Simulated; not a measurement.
# Tl3BiO4: from a guess to a relaxed structure

Aim: relax a trial structure of Tl3BiO4 and see where it ends.

Program: an electronic-structure code. Level of theory: DFT PBE, scalar-relativistic, plane waves, PAW. These are calculated values, not measurements.

2 further runs of the same task are left out: 1 that didn't finish, 1 set aside as unsound or not needed.

## 1. The system as given

It takes space group Pm-3m (No. 221, cubic). The conventional cell has a = 5.123 Å, b = 5.123 Å, c = 5.123 Å, α = 90.00°, β = 90.00°, γ = 90.00°. Around Tl (site symmetry 4/mmm) lie 6 O at 2.56 Å. Around Bi (site symmetry m-3m) lie 6 O at 2.56 Å. Around O (site symmetry m-3m) lie 6 Tl at 2.56 Å. Around O (site symmetry 4/mmm) lie 4 Tl at 2.56 Å and 2 Bi at 2.56 Å.

Coordinates:

```cif
data_structure
_symmetry_space_group_name_H-M 'P 1'
_symmetry_Int_Tables_number 1
_cell_length_a 5.1231
_cell_length_b 5.1231
_cell_length_c 5.1231
_cell_angle_alpha 90.000
_cell_angle_beta 90.000
_cell_angle_gamma 90.000
_cell_volume 134.47
loop_
_atom_site_label
_atom_site_type_symbol
_atom_site_fract_x
_atom_site_fract_y
_atom_site_fract_z
_atom_site_occupancy
Tl1 Tl 0.50000 0.50000 0.00000 1
Tl2 Tl 0.50000 0.00000 0.50000 1
Tl3 Tl 0.00000 0.50000 0.50000 1
Bi1 Bi 0.00000 0.00000 0.00000 1
O1 O 0.50000 0.50000 0.50000 1
O2 O 0.00000 0.00000 0.50000 1
O3 O 0.00000 0.50000 0.00000 1
O4 O 0.50000 0.00000 0.00000 1
```

Recipe of the guess: ordered mixture on the cation sites of rock salt (Pm-3m, No. 221). Lengths come from tabulated atomic sizes and are only a guess.

## 2. Probe: one point on a coarse mesh

The input, input.yaml:

```yaml
crystal:
  lattice:
    - [5.12314796, 0.0, 0.0]
    - [0.0, 5.12314796, 0.0]
    - [0.0, 0.0, 5.12314796]
  atoms:
    - { symbol: Tl, position: [0.5, 0.5, 0.0] }
    - { symbol: Tl, position: [0.5, 0.0, 0.5] }
    - { symbol: Tl, position: [0.0, 0.5, 0.5] }
    - { symbol: Bi, position: [0.0, 0.0, 0.0] }
    - { symbol: O, position: [0.5, 0.5, 0.5] }
    - { symbol: O, position: [0.0, 0.0, 0.5] }
    - { symbol: O, position: [0.0, 0.5, 0.0] }
    - { symbol: O, position: [0.5, 0.0, 0.0] }
basis:
  ecutwfc: 420
kpoints:
  mp_grid: { grid: [4, 4, 4] }
hamiltonian:
  xc: pbe
scf:
  occupations: { method: gaussian, width: 0.1 }
  lower_state_search: "off"
output:
  forces: true
  stress: true
  eigenvalues: true
```

The run is started by

```sh
dft run input.yaml --threads 1 --pin off --max-ram 2048MiB --backend cpu --events-out ev --progress --plain --runs-dir out
```

The log of the run, cut to the lines that bear on the results:

```text
[...]
SCF converged after 7 iterations
Free energy (F): -48992.943495 eV
[...]
E sigma→0 (E₀):  -48992.933289 eV
Entropy (-TS):   -0.020412 eV (-2.552 meV/atom)
Fermi energy:    10.829284 eV
[...]
--- Forces (eV/Å), atoms counted from 1 ---
  atom   1  Tl     0.00000000     0.00000000     0.00000000
  atom   2  Tl     0.00000000    -0.00000000     0.00000000
  atom   3  Tl     0.00000000    -0.00000000    -0.00000000
  atom   4  Bi    -0.00000000     0.00000000     0.00000000
  atom   5  O      0.00000000    -0.00000000    -0.00000000
  atom   6  O      0.00000000     0.00000000    -0.00000000
  atom   7  O      0.00000000    -0.00000000    -0.00000000
  atom   8  O      0.00000000    -0.00000000     0.00000000
[...]
--- Stress (GPa, compression-positive) ---
        2.481815      -0.000000      -0.000000
        0.000000       2.481815       0.000000
        0.000000       0.000000       2.481815
  P = ⅓ Tr σ = 2.4818 GPa (24.818 kbar)
--- Band table (eV; the first three rows and the last of 10) ---
[...]
```

Wall time 3.8 s (1 thread of Intel Xeon Platinum 8259CL at 2.50GHz (Skylake/Cascade Lake), shared host); peak memory 0.46 GiB.

From the probe: pressure 2.5 GPa, largest force 0.00 eV/Å, gap on this mesh none (metal). The relaxation goes to the converged mesh at once.

## 3. Full relaxation

Edit input.yaml of step 2 so:

```diff
@@ -17,3 +17,3 @@
 kpoints:
-  mp_grid: { grid: [4, 4, 4] }
+  mp_grid: { grid: [8, 8, 8] }
 hamiltonian:
@@ -22,3 +22,2 @@
   occupations: { method: gaussian, width: 0.1 }
-  lower_state_search: "off"
 output:
@@ -27 +26,6 @@
   eigenvalues: true
+relax:
+  adjacent_minimum: "off"
+  f_tol: 0.01
+  max_steps: 80
+  cell: { stress_tol: 0.05 }
```

The run is started by

```sh
dft run input.yaml --threads 1 --pin off --max-ram 2048MiB --backend cpu --events-out ev --progress --plain --runs-dir out
```

The log of the run:

```text
Warning: RAYON_NUM_THREADS=1 ignored (pool sized by the plan → 1); use --threads N
Engine: dft, x86_64-unknown-linux-gnu
Pseudopotentials: kind: paw
Pseudopotential: Tl, paw, valence charge 13, recommended cutoff 420 eV (normal), Tl.paw
Pseudopotential: Bi, paw, valence charge 15, recommended cutoff 420 eV (normal), Bi.paw
Pseudopotential: O, paw, valence charge 6, recommended cutoff 420 eV (normal), O.paw
Functional definition: PBE
  parameter kappa = 0.804
  parameter beta = 0.06672455060314922
  exchange = pbe_x(kappa = kappa, mu = beta*pi^2/3)
  correlation = pbe_c(beta = beta)
Crystal: 8 atoms, lattice volume = 134.465 Å³
Basis set: ecut = 420 eV, 2601 PW (Γ), exchange–correlation on 72×72×72 points (8 copies of the dense FFT grid, shifted against one another)
Bands: 47, of which v1, the nominal top of the filled ones, is band 39 counted from 1 (38 counted from 0)
Symmetry: 48 space group operations
Space group: Pm-3m (ITA 221), of the structure as read, at distance tolerance 5.1e-5 Å
k-points: 35 of 512
Non-local potential: Tl, projectors of the file, l = 0: 2, l = 1: 2, l = 2: 2, l = 3: 1
Non-local potential: Bi, projectors of the file, l = 0: 2, l = 1: 2, l = 2: 2, l = 3: 2
Non-local potential: O, projectors of the file, l = 0: 2, l = 1: 2, l = 2: 1
PAW form: soft (Blöchl's): semilocal exchange-correlation on the pseudo side does not see the compensation charge
PAW one-centre angular grid: Tl, 590 points (default); XC on 64 Gauss nodes
PAW one-centre angular grid: Bi, 590 points (default); XC on 64 Gauss nodes
PAW one-centre angular grid: O, 110 points (default); XC on 64 Gauss nodes
Initial density: superposition of atomic densities (neutral atoms: chi_scale 0, normalization atom), corrected by the library's trained network
Initial wavefunctions: pseudopotential atomic-orbital guess
Functional: x = pbe(κ = 0.804, μ = 0.2195149727645171), c = pbe(β = 0.06672455060314922)
SCF iter   1: F=—  HF=-48992.872512 eV  |F-HF|=—  |Δ(HF+E_count)|=         —  Δρ=7.83e-3  dr2=7.22e-2  ethr=1.77e-3  ⟨swp⟩=6.3  Hψ=6876  notcnv=0  defer=7
preconditioner: auto → Kerker (q_TF=auto, 2.492 Å⁻¹)  [metal: Δε(μ)=0.042 eV  Ē_g=13.881 eV  σ=0.100 eV  W_gap=0.22  n_scr=32 (ndim 8)  ℏωp=28.3 eV  f_vac=0.000  D(μ)=4.22/eV (n_scr^D=26)]
SCF iter   2: F=—  HF=-48992.865522 eV  |F-HF|=—  |Δ(HF+E_count)|=   6.99e-3  Δρ=3.68e-3  dr2=2.05e-2  ethr=9.25e-5  ⟨swp⟩=1.0  Hψ=1925  notcnv=0  defer=8
SCF iter   3: F=—  HF=-48992.863070 eV  |F-HF|=—  |Δ(HF+E_count)|=   2.45e-3  Δρ=5.07e-4  dr2=8.55e-4  ethr=2.63e-5  ⟨swp⟩=1.4  Hψ=1578  notcnv=0  defer=8
SCF iter   4: F=—  HF=-48992.862980 eV  |F-HF|=—  |Δ(HF+E_count)|=   9.01e-5  Δρ=2.13e-4  dr2=1.12e-4  ethr=1.10e-6  ⟨swp⟩=2.0  Hψ=2436  notcnv=0  defer=8
SCF iter   5: F=—  HF=-48992.862979 eV  |F-HF|=—  |Δ(HF+E_count)|=   1.52e-6  Δρ=8.09e-5  dr2=7.62e-6  ethr=1.43e-7  ⟨swp⟩=2.0  Hψ=2637  notcnv=0  defer=8
SCF iter   6: F=—  HF=-48992.862788 eV  |F-HF|=—  |Δ(HF+E_count)|=   1.91e-4  Δρ=1.56e-5  dr2=4.43e-7  ethr=9.77e-9  ⟨swp⟩=2.0  Hψ=2931  notcnv=0  defer=8
SCF iter   7: F=-48992.862788 eV  HF=-48992.862788 eV  |F-HF|=5.82e-8  |Δ(HF+E_count)|=   4.32e-8  Δρ=4.95e-6  dr2=7.72e-8  ethr=1.28e-10  ⟨swp⟩=8.9  Hψ=7276  notcnv=0
SCF 1 converged in 7 iterations: F = -48992.862788 eV  dr2 = 7.72e-8
relax step   1: F+E_penalty+E_count = -48992.86278760 eV  Δ(F+E_penalty+E_count) = +0.000e0 eV  max|allowed force component| = 3.187e-28 eV/Å  Δτ_max = 0.0000 Å  P = +2.782 GPa  Ω = 134.465 Å³  (7 SCF iters, dr2 threshold 1.00e-7 eV, accepted)
Crystal: 8 atoms, lattice volume = 143.340 Å³
Basis set: ecut = 420 eV, 2801 PW (Γ), exchange–correlation on 72×72×72 points (8 copies of the dense FFT grid, shifted against one another)
Initial density: handed on by an earlier stage of this run
Initial wavefunctions: those handed on with the density
iter 1 solved again at ethr=2.66e-5 eV; its pass at ethr=3.10e-3 eV (dr2=2.07e-2 eV) is discarded
SCF iter   1: F=—  HF=-48992.828576 eV  |F-HF|=—  |Δ(HF+E_count)|=         —  Δρ=3.63e-3  dr2=1.93e-2  ethr=2.66e-5  ⟨swp⟩=2.0  Hψ=7695  notcnv=0
preconditioner: auto → Kerker (q_TF=auto, 2.465 Å⁻¹)  [metal: Δε(μ)=0.003 eV  Ē_g=13.540 eV  σ=0.100 eV  W_gap=0.02  n_scr=32 (ndim 8)  ℏωp=27.4 eV  f_vac=0.000  D(μ)=4.09/eV (n_scr^D=26)]
SCF iter   2: F=—  HF=-48992.826463 eV  |F-HF|=—  |Δ(HF+E_count)|=   2.11e-3  Δρ=1.73e-3  dr2=5.68e-3  ethr=2.48e-5  ⟨swp⟩=1.0  Hψ=1646  notcnv=0
SCF iter   3: F=—  HF=-48992.825762 eV  |F-HF|=—  |Δ(HF+E_count)|=   7.01e-4  Δρ=3.52e-4  dr2=3.46e-4  ethr=7.28e-6  ⟨swp⟩=2.7  Hψ=2854  notcnv=0
SCF iter   4: F=—  HF=-48992.825673 eV  |F-HF|=—  |Δ(HF+E_count)|=   8.89e-5  Δρ=1.07e-4  dr2=3.25e-5  ethr=4.43e-7  ⟨swp⟩=3.0  Hψ=3221  notcnv=0
SCF iter   5: F=—  HF=-48992.825677 eV  |F-HF|=—  |Δ(HF+E_count)|=   3.60e-6  Δρ=3.55e-5  dr2=2.43e-6  ethr=4.17e-8  ⟨swp⟩=2.1  Hψ=2475  notcnv=0
SCF iter   6: F=-48992.825676 eV  HF=-48992.825676 eV  |F-HF|=2.89e-7  |Δ(HF+E_count)|=   2.97e-7  Δρ=1.02e-5  dr2=3.97e-7  ethr=1.03e-9  ⟨swp⟩=6.1  Hψ=6901  notcnv=0
SCF 2 converged in 6 iterations: F = -48992.825676 eV  dr2 = 3.97e-7
relax step   2: F+E_penalty+E_count = -48992.82567615 eV  Δ(F+E_penalty+E_count) = +3.711e-2 eV  max|allowed force component| = 1.643e-29 eV/Å  Δτ_max = 0.0000 Å  P = -3.028 GPa  Ω = 143.340 Å³  energy of the carried Pulay correction = -2.104e-2 eV  (6 SCF iters, dr2 threshold 8.00e-7 eV, rejected (line search))
Crystal: 8 atoms, lattice volume = 138.574 Å³
Basis set: ecut = 420 eV, 2721 PW (Γ), exchange–correlation on 72×72×72 points (8 copies of the dense FFT grid, shifted against one another)
iter 1 solved again at ethr=6.21e-6 eV; its pass at ethr=3.10e-3 eV (dr2=4.84e-3 eV) is discarded
SCF iter   1: F=—  HF=-48992.886374 eV  |F-HF|=—  |Δ(HF+E_count)|=         —  Δρ=1.80e-3  dr2=4.54e-3  ethr=6.21e-6  ⟨swp⟩=1.9  Hψ=7413  notcnv=0
preconditioner: auto → Kerker (q_TF=auto, 2.479 Å⁻¹)  [metal: Δε(μ)=0.017 eV  Ē_g=13.728 eV  σ=0.100 eV  W_gap=0.10  n_scr=32 (ndim 8)  ℏωp=27.9 eV  f_vac=0.000  D(μ)=4.10/eV (n_scr^D=26)]
SCF iter   2: F=—  HF=-48992.885876 eV  |F-HF|=—  |Δ(HF+E_count)|=   4.98e-4  Δρ=8.70e-4  dr2=1.39e-3  ethr=5.82e-6  ⟨swp⟩=1.0  Hψ=1646  notcnv=0
SCF iter   3: F=—  HF=-48992.885691 eV  |F-HF|=—  |Δ(HF+E_count)|=   1.84e-4  Δρ=1.82e-4  dr2=9.00e-5  ethr=1.78e-6  ⟨swp⟩=2.5  Hψ=2825  notcnv=0
SCF iter   4: F=—  HF=-48992.885508 eV  |F-HF|=—  |Δ(HF+E_count)|=   1.84e-4  Δρ=5.48e-5  dr2=9.32e-6  ethr=1.15e-7  ⟨swp⟩=2.8  Hψ=2983  notcnv=0
SCF iter   5: F=—  HF=-48992.885501 eV  |F-HF|=—  |Δ(HF+E_count)|=   6.99e-6  Δρ=1.91e-5  dr2=6.58e-7  ethr=1.19e-8  ⟨swp⟩=2.2  Hψ=2241  notcnv=0
SCF iter   6: F=—  HF=-48992.885504 eV  |F-HF|=—  |Δ(HF+E_count)|=   3.12e-6  Δρ=5.39e-6  dr2=9.94e-8  ethr=8.43e-10  ⟨swp⟩=2.0  Hψ=2729  notcnv=0
SCF iter   7: F=—  HF=-48992.885504 eV  |F-HF|=—  |Δ(HF+E_count)|=   1.93e-8  Δρ=1.56e-6  dr2=6.30e-9  ethr=1.27e-10  ⟨swp⟩=2.1  Hψ=2590  notcnv=0
SCF iter   8: F=—  HF=-48992.885504 eV  |F-HF|=—  |Δ(HF+E_count)|=   1.56e-9  Δρ=4.69e-7  dr2=3.98e-10  ethr=8.08e-12  ⟨swp⟩=2.1  Hψ=2190  notcnv=0
SCF iter   9: F=-48992.885504 eV  HF=-48992.885504 eV  |F-HF|=4.37e-11  |Δ(HF+E_count)|=  3.71e-10  Δρ=1.26e-7  dr2=2.14e-11  ethr=1.00e-12  ⟨swp⟩=5.1  Hψ=6056  notcnv=0
SCF 3 converged in 9 iterations: F = -48992.885504 eV  dr2 = 2.14e-11
relax step   3: F+E_penalty+E_count = -48992.88550373 eV  Δ(F+E_penalty+E_count) = -2.272e-2 eV  max|allowed force component| = 1.509e-28 eV/Å  Δτ_max = 0.0000 Å  P = -0.158 GPa  Ω = 138.574 Å³  energy of the carried Pulay correction = -9.910e-3 eV  (9 SCF iters, accepted)
[... 12 lines left out ...]
relax step   4: F+E_penalty+E_count = -48992.88617987 eV  Δ(F+E_penalty+E_count) = -6.761e-4 eV  max|allowed force component| = 1.908e-29 eV/Å  Δτ_max = 0.0000 Å  P = -0.003 GPa  Ω = 138.339 Å³  energy of the carried Pulay correction = -9.352e-3 eV  (6 SCF iters, dr2 threshold 6.27e-8 eV, accepted)
[... 10 lines left out ...]
relax step   5: F+E_penalty+E_count = -48992.89713870 eV  Δ(F+E_penalty+E_count) = -1.096e-2 eV  max|allowed force component| = 1.445e-29 eV/Å  Δτ_max = 0.0000 Å  P = +0.137 GPa  Ω = 138.339 Å³  stress off target by 1.37e-1 GPa  SCF on the basis re-selected at this cell (its energy is not comparable with the rows above)  (6 SCF iters)
[... 13 lines left out ...]
relax step   6: F+E_penalty+E_count = -48992.89671824 eV  Δ(F+E_penalty+E_count) = +4.205e-4 eV  max|allowed force component| = 1.816e-29 eV/Å  Δτ_max = 0.0000 Å  P = +0.005 GPa  Ω = 138.546 Å³  energy of the carried Pulay correction = -5.118e-4 eV  (6 SCF iters, dr2 threshold 4.69e-8 eV, accepted)
iter 1 solved again at ethr=5.63e-8 eV; its pass at ethr=3.10e-3 eV (dr2=4.39e-5 eV) is discarded
SCF iter   1: F=—  HF=-48992.896976 eV  |F-HF|=—  |Δ(HF+E_count)|=         —  Δρ=1.63e-4  dr2=7.80e-7  ethr=5.63e-8  ⟨swp⟩=3.5  Hψ=11746  notcnv=0
SCF iter   2: F=—  HF=-48992.897099 eV  |F-HF|=—  |Δ(HF+E_count)|=   1.23e-4  Δρ=8.24e-5  dr2=1.97e-7  ethr=1.00e-9  ⟨swp⟩=2.0  Hψ=2902  notcnv=0
SCF iter   3: F=—  HF=-48992.897204 eV  |F-HF|=—  |Δ(HF+E_count)|=   1.05e-4  Δρ=2.18e-6  dr2=7.90e-10  ethr=2.53e-10  ⟨swp⟩=2.0  Hψ=2009  notcnv=0
SCF iter   4: F=—  HF=-48992.897205 eV  |F-HF|=—  |Δ(HF+E_count)|=   4.85e-8  Δρ=5.60e-7  dr2=1.29e-10  ethr=1.01e-12  ⟨swp⟩=2.0  Hψ=2954  notcnv=0
iter 5 did not close the SCF: its close was put off for the readings that it lacked (scf_convergence_deferred on its scf_iter line)
SCF iter   5: F=-48992.897205 eV  HF=-48992.897205 eV  |F-HF|=0.00e0  |Δ(HF+E_count)|=  3.86e-10  Δρ=5.91e-8  dr2=6.39e-12  ethr=1.00e-12  ⟨swp⟩=1.1  Hψ=1752  notcnv=0
SCF iter   6: F=-48992.897205 eV  HF=-48992.897205 eV  |F-HF|=1.46e-11  |Δ(HF+E_count)|=  1.46e-11  Δρ=2.41e-8  dr2=7.40e-13  ethr=1.00e-12  ⟨swp⟩=3.0  Hψ=5225  notcnv=0
SCF 7 converged in 6 iterations: F = -48992.897205 eV  dr2 = 7.40e-13
relax step   7: F+E_penalty+E_count = -48992.89720453 eV  Δ(F+E_penalty+E_count) = -4.863e-4 eV  max|allowed force component| = 1.060e-29 eV/Å  Δτ_max = 0.0000 Å  P = +0.008 GPa  Ω = 138.546 Å³  stress off target by 8.12e-3 GPa  SCF on the basis re-selected at this cell (its energy is not comparable with the rows above)  (6 SCF iters)
basis re-selected at this cell: Δ(F+E_penalty+E_count) = -4.863e-4 eV, ΔP = +0.003 GPa vs the last step (what re-selecting the basis moved, of the pressure what is left beyond the Pulay correction that the steps carried, after the strain that the cell walked since its last selection, with what the two solves' SCF thresholds leave and, on support functions, any second-order correction that the steps lacked; it is no measure of the basis error at this ecutwfc). This SCF's stress stands 8.12e-3 GPa from its target on what of the cell is left free (relax.cell.stress_tol is 5.00e-2 GPa) and its largest allowed force component is 1.06e-29 eV/Å (relax.f_tol is 1.00e-2 eV/Å): within both
SCF converged after 6 iterations
Free energy (F): -48992.897205 eV
Harris-Foulkes:  -48992.897205 eV  (|F-HF|=1.46e-11)
Internal energy: -48992.876697 eV  (E = F + TS)
E sigma→0 (E₀):  -48992.886951 eV
Entropy (-TS):   -0.020507 eV (-2.563 meV/atom)
Fermi energy:    10.351911 eV
--- Per-component energies (eV) ---
  E_band       = -8.448280
  E_kinetic    = 1994.642410
  E_local      = -4904.240313  (includes V_loc(G=0)·N_el)
  E_nonlocal   = 1710.516494
  E_hartree    = 1692.985691
  E_xc         = -1135.239394
  E_vxc        = -942.605883  (∫ρ·V_xc dr)
  E_paw        = -41790.325994  (= ΣΔE_a)
  E_vpaw       = -1252.741128  (= ΣTr[D̂ρ^β])
  E_aug_tail   = 0.008766  (compensation charges beyond the density's cutoff)
  E_ewald      = -6561.224356
  E_smearing   = -0.020507  (= −TS)
  E_closure    = 0.000000  (closes the sum)
  Σ components = -48992.897205   (vs F -48992.897205, Δ=0.00e0)
--- Forces (eV/Å), atoms counted from 1 ---
  atom   1  Tl     0.00000000    -0.00000000     0.00000000
  atom   2  Tl    -0.00000000     0.00000000    -0.00000000
  atom   3  Tl     0.00000000     0.00000000     0.00000000
  atom   4  Bi     0.00000000     0.00000000     0.00000000
  atom   5  O     -0.00000000    -0.00000000    -0.00000000
  atom   6  O     -0.00000000     0.00000000     0.00000000
  atom   7  O     -0.00000000     0.00000000     0.00000000
  atom   8  O     -0.00000000     0.00000000     0.00000000
  max |Σ_I F_I| component: 6.11e-30 eV/Å
--- Stress (GPa, compression-positive) ---
        0.008125      -0.000000       0.000000
       -0.000000       0.008125      -0.000000
        0.000000      -0.000000       0.008125
  P = ⅓ Tr σ = 0.0081 GPa (0.081 kbar)
--- Band table (eV; the first three rows and the last of 35) ---
  k-point 0: bands = ["-13.6205", "-13.6205", "-13.6131", "-13.6131", "-13.6131", "-7.9194", "-7.2244", "-7.2244", "-6.9484", "-0.4636", "-0.4636", "-0.4636", "-0.2217", "-0.2217", "-0.2217", "-0.0931", "-0.0931", "-0.0210", "0.0461", "0.0461", "0.0461", "0.1216", "0.1216", "0.1817", "0.2738", "4.6071", "4.6071", "4.6071", "5.5431", "6.5802", "6.5802", "6.5802", "6.8168", "6.8168", "6.8168", "7.3030", "7.3030", "7.7178", "7.7178", "7.7178", "13.7670", "13.7670", "13.7670", "16.5306", "16.5306", "16.5306", "17.4574"]
  k-point 1: bands = ["-13.6204", "-13.6175", "-13.6132", "-13.6132", "-13.6131", "-7.8915", "-7.2453", "-7.2142", "-6.9398", "-0.4599", "-0.4510", "-0.4510", "-0.2269", "-0.2269", "-0.2255", "-0.1232", "-0.0905", "-0.0434", "0.0223", "0.0223", "0.0461", "0.0835", "0.0905", "0.0967", "0.2369", "4.5873", "4.6743", "4.6743", "5.5417", "6.3133", "6.3795", "6.5685", "6.5685", "6.8161", "6.8161", "7.6994", "7.6994", "7.7842", "7.9978", "8.1118", "13.5625", "13.7435", "13.7435", "16.1924", "16.1924", "16.2538", "17.4098"]
  k-point 2: bands = ["-13.6202", "-13.6134", "-13.6134", "-13.6131", "-13.6103", "-7.8133", "-7.3068", "-7.1892", "-6.9182", "-0.4504", "-0.4153", "-0.4153", "-0.2382", "-0.2382", "-0.2353", "-0.1969", "-0.1363", "-0.1222", "-0.0809", "-0.0412", "-0.0412", "-0.0245", "0.0461", "0.0589", "0.2027", "4.4577", "4.8540", "4.8540", "5.3666", "5.8394", "6.4684", "6.4684", "6.7394", "6.8750", "6.8750", "7.6469", "7.6469", "8.5450", "8.9773", "8.9917", "12.9780", "13.6829", "13.6829", "15.6486", "15.7006", "15.7006", "17.1588"]
  k-point 34: bands = ["-13.6148", "-13.6148", "-13.6148", "-13.5895", "-13.5895", "-7.3134", "-7.3134", "-7.3134", "-6.7438", "-1.8543", "-0.4869", "-0.4869", "-0.4869", "-0.4646", "-0.4646", "-0.4646", "-0.2659", "-0.2659", "-0.2659", "-0.1938", "-0.1938", "-0.0226", "-0.0226", "-0.0226", "0.1104", "3.5931", "3.5931", "3.5931", "7.4183", "7.4183", "8.2712", "8.2712", "8.2712", "8.5132", "8.5132", "8.5132", "9.2532", "9.7206", "9.7206", "9.7206", "11.6581", "11.8328", "11.8328", "11.8328", "14.9675", "14.9675", "14.9675"]
--- Relaxed structure (5 steps of the walk, 4 accepted, 2 SCFs on fresh bases) ---
  F+E_penalty+E_count = -48992.89720453 eV   max|allowed force component| = 1.060e-29 eV/Å   (the final SCF, on the basis selected at the relaxed cell)
  cell:  # Å, volume = 138.5456 Å³
    - [5.174451023867765, -1.604941620322695e-35, 5.216060266048763e-34]
    - [-1.604941620322695e-35, 5.174451023867765, -1.283953296258157e-34]
    - [6.500013562306919e-34, -1.283953296258157e-34, 5.174451023867765]
  atoms:
    - { symbol: Tl, position: [0.5, 0.5, -5.703679891336746e-48] }
    - { symbol: Tl, position: [0.5, 6.552710329144632e-46, 0.5] }
    - { symbol: Tl, position: [4.4406381999355775e-46, 0.5, 0.5] }
    - { symbol: Bi, position: [-5.5285667337221876e-45, 7.403460940957157e-47, 8.547591705735263e-47] }
    - { symbol: O, position: [0.5, 0.5, 0.5] }
    - { symbol: O, position: [-1.2889675090890623e-45, 8.319220708985867e-46, 0.5] }
    - { symbol: O, position: [-1.5624842175051696e-45, 0.5, -5.698334361916561e-48] }
    - { symbol: O, position: [0.5, -8.480816063358041e-47, -5.698334361916561e-48] }
```

It took 95 s on 1 thread of Intel Xeon Platinum 8259CL at 2.50GHz (Skylake/Cascade Lake), shared host; peak memory 0.57 GiB.

Step by step:

| step | E - E(step 1) (eV/cell) | largest force component (eV/Å) | pressure (GPa) | volume (Å³) |
| --- | --- | --- | --- | --- |
| 1 | 0.0000 | 0.0000 | 2.78 | 134.47 |
| 2 | 0.0371 | 0.0000 | -3.03 | 143.34 |
| 3 | -0.0227 | 0.0000 | -0.16 | 138.57 |
| 4 | -0.0234 | 0.0000 | 0.00 | 138.34 |
| 5 | -0.0344 | 0.0000 | 0.14 | 138.34 |
| 6 | -0.0339 | 0.0000 | 0.01 | 138.55 |
| 7 | -0.0344 | 0.0000 | 0.01 | 138.55 |

Step 1 is the start. Steps 5, 7 each repeat the geometry before them on a plane-wave basis chosen anew, so the energy can jump there without any move. Step 2 was tried and not accepted.

|  | before | after | change |
| --- | --- | --- | --- |
| a (Å) | 5.123 | 5.174 | +1.0 % |
| b (Å) | 5.123 | 5.174 | +1.0 % |
| c (Å) | 5.123 | 5.174 | +1.0 % |
| volume (Å³/atom) | 16.81 | 17.32 | +3.0 % |
| shortest distance (Å) | 2.562 | 2.587 | +1.0 % |
| space group (0.01 Å) | Pm-3m | Pm-3m | same |

Forces and stress were held to the start's 48 operations: a distortion of lower symmetry was not tested.

## 4. A further run, with the input changed

Edit input.yaml of step 3 so:

```diff
@@ -2,5 +2,5 @@
   lattice:
-    - [5.12314796, 0.0, 0.0]
-    - [0.0, 5.12314796, 0.0]
-    - [0.0, 0.0, 5.12314796]
+    - [5.1744510239, 0.0, 0.0]
+    - [0.0, 5.1744510239, 0.0]
+    - [0.0, 0.0, 5.1744510239]
   atoms:
@@ -20,12 +20,12 @@
   xc: pbe
+  pseudopotentials: { kind: nc }
 scf:
   occupations: { method: gaussian, width: 0.1 }
+  max_iter: 80
 output:
   forces: true
+  eigenvalues: true
   stress: true
-  eigenvalues: true
-relax:
-  adjacent_minimum: "off"
-  f_tol: 0.01
-  max_steps: 80
-  cell: { stress_tol: 0.05 }
+magnetization:
+  spin_polarized: true
+  spin_orbit: true
```

The run is started by

```sh
dft run input.yaml --threads 1 --pin off --max-ram 2048MiB --backend cpu --events-out ev --progress --plain --runs-dir out
```

The log of the run:

```text
Error: 2 input errors — fix all and re-run
  1. inconsistent input (magnetization.spin_orbit, magnetization.noncollinear): true requires noncollinear: true — spin–orbit coupling acts on 2-spinor wavefunctions; set both flags
  2. inconsistent input (magnetization.spin_orbit, hamiltonian.pseudopotentials.kind): true requires a fully-relativistic hamiltonian.pseudopotentials.kind (nc_fr or paw_fr), or kind: all_electron without datasets and paw, which then solves Dirac's equation on LAPW. paw_fr resolves this project's PAW files (source: dft) by j as it reads them
```

Wall time 0.03 s (1 thread of Intel Xeon Platinum 8259CL at 2.50GHz (Skylake/Cascade Lake), shared host); peak memory 0.044 GiB.

(Continued in part 2 of 4.)
